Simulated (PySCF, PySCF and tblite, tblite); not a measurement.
# C8H13N: a path driven as ring inversion, and NMR exchange, part 3 of 3

PySCF and tblite. Atoms count from 0.

## Step 14: Shieldings, start: PBE0/pcSseg-1

The job: settings as JSON, then the geometry in Å.

```
{"job": {"kind": "nmr", "xc": "PBE0", "basis": "pcSseg-1", "scf": {"max_cycle": 2}, "pop": false}, "charge": 0, "multiplicity": 1}
C     -1.040237     0.333778     1.590996
C     -0.636773     0.287712     0.117115
C     -1.772858     0.847776    -0.739902
C      0.669185     1.085481    -0.111466
C      1.561093     0.199190    -0.977164
C      1.222716    -1.212705    -0.483267
C      1.865541    -1.467619     0.782320
N      2.368902    -1.666058     1.789969
C     -0.303618    -1.160701    -0.312552
H     -1.972273    -0.205260     1.749145
H     -1.182503     1.363371     1.912727
H     -0.269572    -0.118328     2.212012
H     -2.030794     1.854136    -0.417346
H     -2.660122     0.224047    -0.650793
H     -1.482704     0.886980    -1.787894
H      1.161851     1.266277     0.845048
H      0.476823     2.050023    -0.579197
H      1.286871     0.283156    -2.030141
H      2.619037     0.438594    -0.872503
H      1.536116    -1.992494    -1.184420
H     -0.772313    -1.388199    -1.271036
H     -0.654776    -1.889769     0.417499
```

The program printed:

```text
final grid: 170496 points
cycle   1  E = -366.8587054084  dE =  1.123e+00  |g| = 5.362e-01  |ddm| = 4.106e+00
cycle   2  E = -366.7455004693  dE =  1.132e-01  |g| = 9.104e-01  |ddm| = 1.229e+00
SCF not converged, last energy = -366.7455004693
```

Run time: 7.8 s. Hardware: 1 thread of Arm Neoverse V1, shared host; peak memory 0.83 GiB.

Diagnosis: The cap of 2 cycles ended the SCF at a gradient of 9.1e-01. Cure: raise the cap. Numbers from the part that failed are no properties of the molecule.

## Step 15: Single-point energy, saddle of leg 1: PBE0/pcSseg-1

The job: settings as JSON, then the geometry in Å.

```
{"job": {"kind": "sp", "xc": "PBE0", "basis": "pcSseg-1", "scf": {"max_cycle": 2}, "pop": false}, "charge": 0, "multiplicity": 1}
C     -0.780978     0.303714     1.560406
C     -0.651784     0.313999     0.036263
C     -1.952056     0.837418    -0.572782
C      0.561213     1.166931    -0.396817
C      1.712863     0.206372    -0.735742
C      1.200796    -1.213471    -0.422289
C      1.651314    -1.649978     0.876062
N      2.034383    -2.006477     1.893503
C     -0.327636    -1.094492    -0.486807
H     -1.602821    -0.339338     1.869137
H     -0.979340     1.308208     1.928732
H      0.130692    -0.059878     2.027097
H     -2.155834     1.845852    -0.219798
H     -2.786749     0.200475    -0.287808
H     -1.892668     0.859148    -1.659194
H      0.844969     1.853903     0.399369
H      0.305661     1.765981    -1.271119
H      1.967380     0.271257    -1.793936
H      2.612758     0.432563    -0.163280
H      1.576392    -1.945165    -1.145736
H     -0.643347    -1.184949    -1.527769
H     -0.825207    -1.872074     0.092508
```

The program printed:

```text
final grid: 170496 points
cycle   1  E = -366.8567195924  dE =  1.117e+00  |g| = 5.374e-01  |ddm| = 4.114e+00
cycle   2  E = -366.7415589048  dE =  1.152e-01  |g| = 9.161e-01  |ddm| = 1.247e+00
SCF not converged, last energy = -366.7415589048
```

It took 7.8 s on 1 thread of Arm Neoverse V1, shared host; peak memory 0.83 GiB.

**What went wrong.** The cap of 2 cycles ended the SCF at a gradient of 9.2e-01. Cure: raise the cap. Numbers from the part that failed are no properties of the molecule.

## Step 16: Shieldings, end: PBE0/pcSseg-1

The job: settings as JSON, then the geometry in Å.

```
{"job": {"kind": "nmr", "xc": "PBE0", "basis": "pcSseg-1", "scf": {"max_cycle": 2}, "pop": false}, "charge": 0, "multiplicity": 1}
C     -1.029070     0.790068     1.562894
C     -0.663504     0.389420     0.133120
C     -1.855553     0.655871    -0.786569
C      0.582866     1.167207    -0.349848
C      1.749558     0.189199    -0.250920
C      1.099884    -1.141506    -0.651522
C      1.890089    -2.282786    -0.276787
N      2.517328    -3.183914     0.043936
C     -0.251041    -1.101648     0.081905
H     -1.846419     0.174699     1.933393
H     -1.343730     1.831043     1.597633
H     -0.176483     0.666047     2.227062
H     -2.081810     1.719813    -0.813557
H     -2.738125     0.128621    -0.430328
H     -1.643225     0.324697    -1.801153
H      0.752890     2.065321     0.241957
H      0.450350     1.469868    -1.390051
H      2.585279     0.458170    -0.895865
H      2.112539     0.123309     0.776439
H      0.945392    -1.166110    -1.736263
H     -0.998421    -1.715243    -0.419684
H     -0.121959    -1.491853     1.092987
```

The program printed:

```text
final grid: 170496 points
cycle   1  E = -366.8592043149  dE =  1.117e+00  |g| = 5.365e-01  |ddm| = 4.144e+00
cycle   2  E = -366.7421206431  dE =  1.171e-01  |g| = 9.230e-01  |ddm| = 1.282e+00
SCF not converged, last energy = -366.7421206431
```

It took 7.6 s on 1 thread of Arm Neoverse V1, shared host; peak memory 0.83 GiB.

Diagnosis: The cap of 2 cycles ended the SCF at a gradient of 9.2e-01. Cure: raise the cap. Numbers from the part that failed are no properties of the molecule.

## Step 17: Single-point energy, minimum 1: PBE0/pcSseg-1

The job: settings as JSON, then the geometry in Å.

```
{"job": {"kind": "sp", "xc": "PBE0", "basis": "pcSseg-1", "scf": {"max_cycle": 2}, "pop": false}, "charge": 0, "multiplicity": 1}
C     -0.650120     0.392038     1.528689
C     -0.668686     0.338952     0.000860
C     -2.026152     0.814683    -0.510317
C      0.485781     1.162401    -0.588314
C      1.725995     0.277711    -0.450105
C      1.198987    -1.178367    -0.472551
C      1.651623    -1.895181     0.692425
N      2.007983    -2.451437     1.626403
C     -0.341131    -1.078451    -0.490914
H     -1.461598    -0.206973     1.936739
H     -0.775539     1.415883     1.874630
H      0.285245     0.005825     1.925233
H     -2.217026     1.833383    -0.180431
H     -2.820347     0.176612    -0.129040
H     -2.061866     0.794736    -1.597764
H      0.609051     2.118274    -0.081612
H      0.285781     1.359841    -1.643212
H      2.440888     0.451981    -1.253383
H      2.235558     0.476579     0.494099
H      1.562800    -1.720544    -1.350761
H     -0.701243    -1.207385    -1.512709
H     -0.803626    -1.844459     0.131685
```

The program printed:

```text
final grid: 170496 points
cycle   1  E = -366.8585761919  dE =  1.124e+00  |g| = 5.385e-01  |ddm| = 4.123e+00
cycle   2  E = -366.7408324853  dE =  1.177e-01  |g| = 9.235e-01  |ddm| = 1.267e+00
SCF not converged, last energy = -366.7408324853
```

Wall time 7.8 s (1 thread of Arm Neoverse V1, shared host); peak memory 0.83 GiB.

Why it failed: The cap of 2 cycles ended the SCF at a gradient of 9.2e-01. Cure: raise the cap. Numbers from the part that failed are no properties of the molecule.

Single-point energy, saddle of leg 2: PBE0/pcSseg-1:

The job: settings as JSON, then the geometry in Å.

```
{"job": {"kind": "sp", "xc": "PBE0", "basis": "pcSseg-1", "scf": {"max_cycle": 2}, "pop": false}, "charge": 0, "multiplicity": 1}
C     -0.808849     0.623181     1.556014
C     -0.675541     0.368787     0.053155
C     -1.978379     0.762332    -0.640648
C      0.521891     1.147278    -0.517823
C      1.725769     0.247345    -0.268426
C      1.182711    -1.160790    -0.570159
C      1.875860    -2.169790     0.185778
N      2.416768    -2.959557     0.811925
C     -0.321014    -1.112395    -0.210071
H     -1.637895     0.049043     1.964746
H     -0.998430     1.677245     1.748448
H      0.097113     0.334430     2.083113
H     -2.189759     1.816605    -0.475348
H     -2.809746     0.181120    -0.247562
H     -1.915007     0.590649    -1.713333
H      0.634604     2.125135    -0.052310
H      0.388430     1.292207    -1.591780
H      2.579620     0.497456    -0.897064
H      2.042053     0.310545     0.773986
H      1.309928    -1.386225    -1.634266
H     -0.914693    -1.514825    -1.030747
H     -0.525435    -1.719776     0.672370
```

The program printed:

```text
final grid: 170496 points
cycle   1  E = -366.8582955160  dE =  1.117e+00  |g| = 5.383e-01  |ddm| = 4.138e+00
cycle   2  E = -366.7397636296  dE =  1.185e-01  |g| = 9.266e-01  |ddm| = 1.280e+00
SCF not converged, last energy = -366.7397636296
```

Wall time 7.8 s (1 thread of Arm Neoverse V1, shared host); peak memory 0.83 GiB.

**What went wrong.** The cap of 2 cycles ended the SCF at a gradient of 9.3e-01. Cure: raise the cap. Numbers from the part that failed are no properties of the molecule.

## Step 18: Second level: PBE0/pcSseg-1 + D3(BJ)

The job: settings as JSON, then the geometry in Å.

```
{"job": {"smiles": "CC1(C)CCC(C#N)C1", "charge": 0, "mult": 1, "motion": "ring", "what": "5-membered ring", "atoms": [1, 3, 4, 5, 8], "ring": [1, 3, 4, 5, 8], "study": "path", "level": {"kind": "nmr", "xc": "PBE0", "basis": "pcSseg-1", "bad": "too few SCF cycles", "scf": {"max_cycle": 2}}, "fields": [60, 300, 400], "first": 1, "seed": 311, "kind": "pathvar"}, "charge": 0, "multiplicity": 1}
C     -1.040237     0.333778     1.590996
C     -0.636773     0.287712     0.117115
C     -1.772858     0.847776    -0.739902
C      0.669185     1.085481    -0.111466
C      1.561093     0.199190    -0.977164
C      1.222716    -1.212705    -0.483267
C      1.865541    -1.467619     0.782320
N      2.368902    -1.666058     1.789969
C     -0.303618    -1.160701    -0.312552
H     -1.972273    -0.205260     1.749145
H     -1.182503     1.363371     1.912727
H     -0.269572    -0.118328     2.212012
H     -2.030794     1.854136    -0.417346
H     -2.660122     0.224047    -0.650793
H     -1.482704     0.886980    -1.787894
H      1.161851     1.266277     0.845048
H      0.476823     2.050023    -0.579197
H      1.286871     0.283156    -2.030141
H      2.619037     0.438594    -0.872503
H      1.536116    -1.992494    -1.184420
H     -0.772313    -1.388199    -1.271036
H     -0.654776    -1.889769     0.417499
```

The program printed:

```text
stationary points (kcal/mol above the start)
  n  kind          group   xTB      DFT    lowest mode
  0  minimum      C1       0.00     0.00      42.3
  1  saddle       C1       0.82     2.52     -74.5
  2  intermediate C1       0.08     3.00      54.5
  3  saddle       C1       0.51     3.98     -28.0
  4  minimum      C1       0.40     2.60      26.9

GFN2-xTB energies: T/K, barrier G, reaction G (kcal/mol), k forward, k back (1/s)
 150.00     0.92     0.26   1.02e+11   2.44e+11
 200.00     1.01     0.22    2.2e+11   3.81e+11
 250.00     1.10     0.17   3.57e+11   5.07e+11
 298.15     1.20     0.13   4.97e+11   6.18e+11
 350.00     1.32     0.08    6.5e+11   7.29e+11
 400.00     1.44     0.03   7.95e+11   8.27e+11
 500.00     1.69    -0.07   1.07e+12      1e+12

PBE0/pcSseg-1 + D3(BJ) energies: T/K, barrier G, reaction G (kcal/mol), k forward, k back (1/s)
 150.00     4.11     2.46   3.17e+06   1.22e+10
 200.00     4.21     2.42   1.03e+08   4.52e+10
 250.00     4.31     2.37   8.49e+08   1.01e+11
 298.15     4.41     2.33   3.35e+09   1.71e+11
 350.00     4.53     2.28    9.7e+09   2.57e+11
 400.00     4.65     2.23   2.09e+10   3.46e+11
 500.00     4.90     2.13   6.15e+10   5.27e+11
```

It took 3.6 min on 1 thread of Arm Neoverse V1, shared host; peak memory 1.1 GiB. This counts the runs that the step sums up.

This level is unsound on purpose: too few SCF cycles. Its values are not to be used.


## Step 19: Results

The summary covers parts 1 to 3.

| quantity | value |
| --- | --- |
| barrier (PBE0/pcSseg-1 + D3(BJ)) | ΔE‡ 1.2, ΔG‡(298 K) 1.6 kcal/mol |
| barrier (GFN2-xTB) | ΔE‡ 0.8 kcal/mol |
| rate at 298 K | 3.3e+11 s⁻¹ |
| end of the path | 0.3 kcal/mol from the start |
| stages that failed or stayed incomplete | 6 |

**Reading.** DFT puts the top 1.2 kcal/mol above the start (xTB: 0.8); the rate from the DFT barrier is 3.3e+11 s⁻¹ at 298 K. An error of 1.4 kcal/mol changes that rate tenfold.
